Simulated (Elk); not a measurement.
# ReB (Pm-3m) in Elk: notebook

The runs below take ReB through bands dos, with PBE.

All numbers are computed with Elk 11.2.3 (patched build); they aren't measurements. Logs are shortened: lines on timing, memory, paths and dates and some standing lists are left out, and cuts for length are marked.

## 1. Starting point

It takes space group Pm-3m (No. 221, cubic). Conventional cell: a = 2.604 Å, b = 2.604 Å, c = 2.604 Å, α = 90.00°, β = 90.00°, γ = 90.00°. Around Re (site symmetry m-3m) lie 8 B at 2.25 Å. Around B (site symmetry m-3m) lie 8 Re at 2.25 Å.

The cell was built by a generator and needn't be a form met in nature.

## 2. Bands dos, PBE, 8.82 Å³/atom (volume scaled by 0.85)

Input file elk.in:

```
tasks
  0
  21
  10
  33
  43
  53

xctype
  20

rgkmax
  10.0

gmaxvr
  20.0

lmaxapw
  10

lmaxo
  8

nrmtscf
  1.5

nxlo
  2

lorbcnd
  .true.

nempty
  8

epspot
  1e-06

epsengy
  1e-05

maxscl
  120

stype
  3

swidth
  0.001837466

wplot
  200 100 1
  -0.6 0.5

plot1d
  6 80
  0.0 0.0 0.0
  0.0 0.5 0.0
  0.5 0.5 0.0
  0.0 0.0 0.0
  0.5 0.5 0.5
  0.0 0.5 0.0

plot3d
  0 0 0
  1 0 0
  0 1 0
  0 0 1
  14 14 14

tshift
  .false.

sppath
  './'

avec
  4.91995650145 0.00000000000 0.00000000000
  0.00000000000 4.91995650145 0.00000000000
  0.00000000000 0.00000000000 4.91995650145

atoms
  2
  'Re.in'
  1
  0.0000000000 0.0000000000 0.0000000000   0.000 0.000 0.000
  'B.in'
  1
  0.5000000000 0.5000000000 0.5000000000   0.000 0.000 0.000

ngridk
  8 8 8
```

Input file Re.in:

```
 'Re'                                       : spsymb
 'rhenium'                                  : spname
  -75.0000                                  : spzn
   339434.5964                              : spmass
  0.230940E-06    2.3300    41.9298    700    : rminsp, rmt, rmaxsp, nrmt
  22                                        : nstsp
   1   0   1   2.00000  T                   : nsp, lsp, ksp, occsp, spcore
   2   0   1   2.00000  T
   2   1   1   2.00000  T
   2   1   2   4.00000  T
   3   0   1   2.00000  T
   3   1   1   2.00000  T
   3   1   2   4.00000  T
   3   2   2   4.00000  T
   3   2   3   6.00000  T
   4   0   1   2.00000  T
   4   1   1   2.00000  T
   4   1   2   4.00000  T
   4   2   2   4.00000  T
   4   2   3   6.00000  T
   4   3   3   6.00000  F
   4   3   4   8.00000  F
   5   0   1   2.00000  F
   5   1   1   2.00000  F
   5   1   2   4.00000  F
   5   2   2   3.00000  F
   5   2   3   2.00000  F
   6   0   1   2.00000  F
   1                                        : apword
    0.1500   0  F                           : apwe0, apwdm, apwve
   0                                        : nlx
   8                                        : nlorb
   0   2                                    : lorbl, lorbord
    0.1500   0  F                           : lorbe0, lorbdm, lorbve
    0.1500   1  F
   1   2                                    : lorbl, lorbord
    0.1500   0  F                           : lorbe0, lorbdm, lorbve
    0.1500   1  F
   2   2                                    : lorbl, lorbord
    0.1500   0  F                           : lorbe0, lorbdm, lorbve
    0.1500   1  F
   3   2                                    : lorbl, lorbord
    0.1500   0  F                           : lorbe0, lorbdm, lorbve
    0.1500   1  F
   3   2                                    : lorbl, lorbord
    0.1500   0  F                           : lorbe0, lorbdm, lorbve
   -1.5110   0  T
   0   2                                    : lorbl, lorbord
    0.1500   0  F                           : lorbe0, lorbdm, lorbve
   -3.1270   0  T
   1   2                                    : lorbl, lorbord
    0.1500   0  F                           : lorbe0, lorbdm, lorbve
   -1.6149   0  T
   2   2                                    : lorbl, lorbord
    0.1500   0  F                           : lorbe0, lorbdm, lorbve
   -0.1881   0  T
```

Input file B.in:

```
 'B'                                        : spsymb
 'boron'                                    : spname
  -5.00000                                  : spzn
   19707.24742                              : spmass
  0.894427E-06    1.4900    45.4840    300    : rminsp, rmt, rmaxsp, nrmt
   3                                        : nstsp
   1   0   1   2.00000  T                   : nsp, lsp, ksp, occsp, spcore
   2   0   1   2.00000  F
   2   1   1   1.00000  F
   1                                        : apword
    0.1500   0  F                           : apwe0, apwdm, apwve
   0                                        : nlx
   2                                        : nlorb
   0   2                                    : lorbl, lorbord
    0.1500   0  F                           : lorbe0, lorbdm, lorbve
    0.1500   1  F
   1   2                                    : lorbl, lorbord
    0.1500   0  F                           : lorbe0, lorbdm, lorbve
    0.1500   1  F
```

Potentials or basis: APW+lo converged.

Run with:

```
$ OMP_NUM_THREADS=2 elk
```

INFO.OUT:

```text
┌─────────────────────────┐
│ Elk code version 11.2.3 │
└─────────────────────────┘

All units are atomic (Hartree, Bohr, etc.)

┌─────────────────────────────────────────────────┐
│ Ground-state run starting from atomic densities │
└─────────────────────────────────────────────────┘

Lattice vectors :
   4.919956501       0.000000000       0.000000000
   0.000000000       4.919956501       0.000000000
   0.000000000       0.000000000       4.919956501

Reciprocal lattice vectors :
   1.277081475       0.000000000       0.000000000
   0.000000000       1.277081475       0.000000000
   0.000000000       0.000000000       1.277081475

Unit cell volume      :    119.0923292
Brillouin zone volume :    2.082839551

Muffin-tin inner radius fraction :   0.1000000000E-01

Nuclei treated as point charges

Species : 1 (Re)
 parameters loaded from : Re.in
 name : rhenium
 nuclear charge    :   -75.00000000
 electronic charge :    75.00000000
 atomic mass :    339434.5964
 muffin-tin radius :    2.330000000
 number of radial points in muffin-tin :   1049
 inner part over the whole radius :   0.9988036764E-02
 number on inner part of muffin-tin    :    757
 approximate nuclear radius :   0.1014829593E-03
 number of mesh points to nuclear radius :    412
 atomic positions (lattice), magnetic fields (Cartesian) :
  1 :   0.00000000  0.00000000  0.00000000    0.00000000  0.00000000  0.00000000

Species : 2 (B)
 parameters loaded from : B.in
 name : boron
 nuclear charge    :   -5.000000000
 electronic charge :    5.000000000
 atomic mass :    19707.24742
 muffin-tin radius :    1.490000000
 number of radial points in muffin-tin :    449
 inner part over the whole radius :   0.9692323497E-02
 number on inner part of muffin-tin    :    308
 approximate nuclear radius :   0.4534157419E-04
 number of mesh points to nuclear radius :    133
 atomic positions (lattice), magnetic fields (Cartesian) :
  1 :   0.50000000  0.50000000  0.50000000    0.00000000  0.00000000  0.00000000

Total number of atoms per unit cell :    2
Total muffin-tin volume :    66.84172329
 ratio of muffin-tin to unit cell volume :   0.5612596860

Spin treatment :
 spin-unpolarised

Number of Bravais lattice symmetries :   48
Number of crystal symmetries         :   48
[... 70 lines left out ...]
 Coulomb                     :     -35329.906678680
 Coulomb potential           :     -28732.961326289
 nuclear-nuclear             :     -1690.2774172622
 electron-nuclear            :     -38579.094896836
 Madelung                    :     -20963.426015535
 xc potential                :     -433.21422155019
 exchange                    :     -332.32281272864
 correlation                 :     -4.8018479329830
 electron entropic           :    -0.35107799810617E-03
 total energy                :     -16743.900344254
[... 9 lines left out ...]
Charges :
 core                        :    48.00000000
 valence                     :    32.00000000
 interstitial                :    3.868710834
 muffin-tins (core leakage)
  species : 1 (Re)
   atom 1                    :    72.43918625     (  0.1363892842E-05)
  species : 2 (B)
   atom 1                    :    3.692102918     (  0.5831578643E-03)
 total in muffin-tins        :    76.13128917
 total calculated charge     :    79.99943702
 total charge                :    80.00000000
 error                       :   0.5629819901E-03

┌─────────────────┐
│ Loop number : 2 │
└─────────────────┘

Energies :
 Fermi                       :     0.49466793297049
 sum of occupied eigenvalues :     -10243.102454702
 electron kinetic            :      18922.642306429
 core electron kinetic       :      18233.398355671
 Coulomb                     :     -35330.193970892
 Coulomb potential           :     -28732.561994518
 nuclear-nuclear             :     -1690.2774172622
 electron-nuclear            :     -38580.069885174
 Madelung                    :     -20963.912973633
 xc potential                :     -433.18276661298
 exchange                    :     -332.33599913269
 correlation                 :     -4.8021319622124
 electron entropic           :    -0.36447527185689E-03
 total energy                :     -16744.690160033
[... 9 lines left out ...]
Charges :
 core                        :    48.00000000
 valence                     :    32.00000000
 interstitial                :    3.861244401
 muffin-tins (core leakage)
  species : 1 (Re)
   atom 1                    :    72.45794268     (  0.1359053918E-05)
  species : 2 (B)
   atom 1                    :    3.680812915     (  0.5835915040E-03)
 total in muffin-tins        :    76.13875560
 total calculated charge     :    79.99943958
 total charge                :    80.00000000
 error                       :   0.5604237216E-03

RMS change in Kohn-Sham potential (target) :    2.657109430     (  0.1000000000E-05)
Absolute change in total energy (target)   :   0.7898157796     (  0.1000000000E-04)

[... 14 loops left out; their totals and residuals stand in TOTENERGY.OUT and RMSDVS.OUT ...]

┌──────────────────┐
│ Loop number : 17 │
└──────────────────┘

Energies :
 Fermi                       :     0.74412895823216
 sum of occupied eigenvalues :     -10228.426675749
 electron kinetic            :      18931.917272535
 core electron kinetic       :      18234.104518468
 Coulomb                     :     -35337.216841783
 Coulomb potential           :     -28718.787537847
 nuclear-nuclear             :     -1690.2774172622
 electron-nuclear            :     -38607.373203730
 Madelung                    :     -20977.823072859
 xc potential                :     -441.55641043629
 exchange                    :     -332.72115384301
 correlation                 :     -4.8088145332784
 electron entropic           :    -0.31192840661581E-03
 total energy                :     -16742.829849553
[... 9 lines left out ...]
Charges :
 core                        :    48.00000000
 valence                     :    32.00000000
 interstitial                :    3.591439820
 muffin-tins (core leakage)
  species : 1 (Re)
   atom 1                    :    73.05187436     (  0.1233224545E-05)
  species : 2 (B)
   atom 1                    :    3.356685823     (  0.5858882449E-03)
 total in muffin-tins        :    76.40856018
 total calculated charge     :    79.99950700
 total charge                :    80.00000000
 error                       :   0.4929998875E-03

RMS change in Kohn-Sham potential (target) :   0.8140136690E-07 (  0.1000000000E-05)
Absolute change in total energy (target)   :   0.9754578059E-05 (  0.1000000000E-04)

Convergence targets achieved

┌──────────────────┐
│ Loop number : 18 │
└──────────────────┘

Energies :
 Fermi                       :     0.74412896386643
 sum of occupied eigenvalues :     -10228.426674852
 electron kinetic            :      18931.917272867
 core electron kinetic       :      18234.104518779
 Coulomb                     :     -35337.216841423
 Coulomb potential           :     -28718.787537773
 nuclear-nuclear             :     -1690.2774172622
 electron-nuclear            :     -38607.373203086
 Madelung                    :     -20977.823072537
 xc potential                :     -441.55640994605
 exchange                    :     -332.72115383253
 correlation                 :     -4.8088145336267
 electron entropic           :    -0.31192840375261E-03
 total energy                :     -16742.829848850
[... 9 lines left out ...]
Charges :
 core                        :    48.00000000
 valence                     :    32.00000000
 interstitial                :    3.591439830
 muffin-tins (core leakage)
  species : 1 (Re)
   atom 1                    :    73.05187435     (  0.1233224545E-05)
  species : 2 (B)
   atom 1                    :    3.356685816     (  0.5858882490E-03)
 total in muffin-tins        :    76.40856017
 total calculated charge     :    79.99950700
 total charge                :    80.00000000
 error                       :   0.4929998935E-03

┌──────────────────────────────┐
│ Self-consistent loop stopped │
└──────────────────────────────┘

Warning : core states of species 2 leak from the muffin-tin :   0.5858882490E-03

Warning : the occupied levels lie far from the species files' linearisation energy :   0.4467799584

Wrote STATE.OUT
```

Run time: 56 s. Hardware: 2 threads of Arm Neoverse V1, shared host; peak memory 0.13 GiB.

What came out:

* Free energy: -455595.6099 eV
* Band gap along the path: none (metal or under the smearing width)
* Density of states at the Fermi level: 1.02 states/eV per cell

Caveat: spin-orbit coupling is left out, which moves the levels of the heavy elements; total energies stand somewhat high, since the linearisation energies lie far from the occupied levels; some core charge leaks from the spheres.

## 3. Bands dos, PBE, 9.34 Å³/atom (volume scaled by 0.9)

Edit elk.in of step 2 so:

```diff
@@ -4,5 +4,2 @@
   10
-  33
-  43
-  53
 
@@ -63,12 +60,2 @@
 
-plot3d
-  0 0 0
-  1 0 0
-  0 1 0
-  0 0 1
-  14 14 14
-
-tshift
-  .false.
-
 sppath
@@ -77,5 +64,5 @@
 avec
-  4.91995650145 0.00000000000 0.00000000000
-  0.00000000000 4.91995650145 0.00000000000
-  0.00000000000 0.00000000000 4.91995650145
+  5.01459416491 0.00000000000 0.00000000000
+  0.00000000000 5.01459416491 0.00000000000
+  0.00000000000 0.00000000000 5.01459416491
```

Re.in is that of step 2.

B.in is that of step 2.

Potentials or basis: APW+lo converged.

Run with:

```
$ OMP_NUM_THREADS=2 elk
```

It took 50 s on 2 threads of Arm Neoverse V1, shared host; peak memory 0.14 GiB.

It converged, with:

```
Free energy                          : -455596.0026 eV
Band gap along the path              : none (metal or under the smearing width)
Density of states at the Fermi level : 1.13 states/eV per cell
```

Caveat: spin-orbit coupling is left out, which moves the levels of the heavy elements; total energies stand somewhat high, since the linearisation energies lie far from the occupied levels; some core charge leaks from the spheres.

## 4. Bands dos, PBE, 9.86 Å³/atom (volume scaled by 0.95)

Edit elk.in of step 3 so:

```diff
@@ -64,5 +64,5 @@
 avec
-  5.01459416491 0.00000000000 0.00000000000
-  0.00000000000 5.01459416491 0.00000000000
-  0.00000000000 0.00000000000 5.01459416491
+  5.10578852496 0.00000000000 0.00000000000
+  0.00000000000 5.10578852496 0.00000000000
+  0.00000000000 0.00000000000 5.10578852496
```

Re.in is that of step 3.

B.in is that of step 3.

Run with:

```
$ OMP_NUM_THREADS=2 elk
```

Run time: 54 s. Hardware: 2 threads of Arm Neoverse V1, shared host; peak memory 0.14 GiB.

It converged, with:

```
Free energy                          : -455596.2053 eV
Band gap along the path              : none (metal or under the smearing width)
Density of states at the Fermi level : 1.31 states/eV per cell
```

Caveat: spin-orbit coupling is left out, which moves the levels of the heavy elements; total energies stand somewhat high, since the linearisation energies lie far from the occupied levels; some core charge leaks from the spheres.

## 5. Bands dos, PBE, 10.38 Å³/atom

Edit elk.in of step 4 so:

```diff
@@ -64,5 +64,5 @@
 avec
-  5.10578852496 0.00000000000 0.00000000000
-  0.00000000000 5.10578852496 0.00000000000
-  0.00000000000 0.00000000000 5.10578852496
+  5.19383666449 0.00000000000 0.00000000000
+  0.00000000000 5.19383666449 0.00000000000
+  0.00000000000 0.00000000000 5.19383666449
```

Re.in is that of step 4.

B.in is that of step 4.

Run with:

```
$ OMP_NUM_THREADS=2 elk
```

It took 56 s on 2 threads of Arm Neoverse V1, shared host; peak memory 0.15 GiB.

The run converged. Its results:

- Free energy: -455596.2623 eV
- Band gap along the path: none (metal or under the smearing width)
- Density of states at the Fermi level: 1.54 states/eV per cell

Caveat: spin-orbit coupling is left out, which moves the levels of the heavy elements; some core charge leaks from the spheres.

## 6. Bands dos, PBE, 10.90 Å³/atom (volume scaled by 1.05)

Edit elk.in of step 5 so:

```diff
@@ -64,5 +64,5 @@
 avec
-  5.19383666449 0.00000000000 0.00000000000
-  0.00000000000 5.19383666449 0.00000000000
-  0.00000000000 0.00000000000 5.19383666449
+  5.27899666377 0.00000000000 0.00000000000
+  0.00000000000 5.27899666377 0.00000000000
+  0.00000000000 0.00000000000 5.27899666377
```

Re.in is that of step 5.

B.in is that of step 5.

Potentials or basis: APW+lo converged.

Run with:

```
$ OMP_NUM_THREADS=2 elk
```

Wall time 61 s (2 threads of Arm Neoverse V1, shared host); peak memory 0.15 GiB.

The run converged. Its results:

```
Free energy                          : -455596.2074 eV
Band gap along the path              : none (metal or under the smearing width)
Density of states at the Fermi level : 1.78 states/eV per cell
```

Caveat: spin-orbit coupling is left out, which moves the levels of the heavy elements; some core charge leaks from the spheres.

## 7. Bands dos, PBE, 11.42 Å³/atom (volume scaled by 1.1)

Edit elk.in of step 6 so:

```diff
@@ -64,5 +64,5 @@
 avec
-  5.27899666377 0.00000000000 0.00000000000
-  0.00000000000 5.27899666377 0.00000000000
-  0.00000000000 0.00000000000 5.27899666377
+  5.36149431163 0.00000000000 0.00000000000
+  0.00000000000 5.36149431163 0.00000000000
+  0.00000000000 0.00000000000 5.36149431163
```

Re.in is that of step 6.

B.in is that of step 6.

Run with:

```
$ OMP_NUM_THREADS=2 elk
```

Wall time 65 s (2 threads of Arm Neoverse V1, shared host); peak memory 0.15 GiB.

Results (log left out):

| Property | Result |
| --- | --- |
| Free energy | -455596.0668 eV |
| Band gap along the path | none (metal or under the smearing width) |
| Density of states at the Fermi level | 2.03 states/eV per cell |

Caveat: spin-orbit coupling is left out, which moves the levels of the heavy elements; some core charge leaks from the spheres.
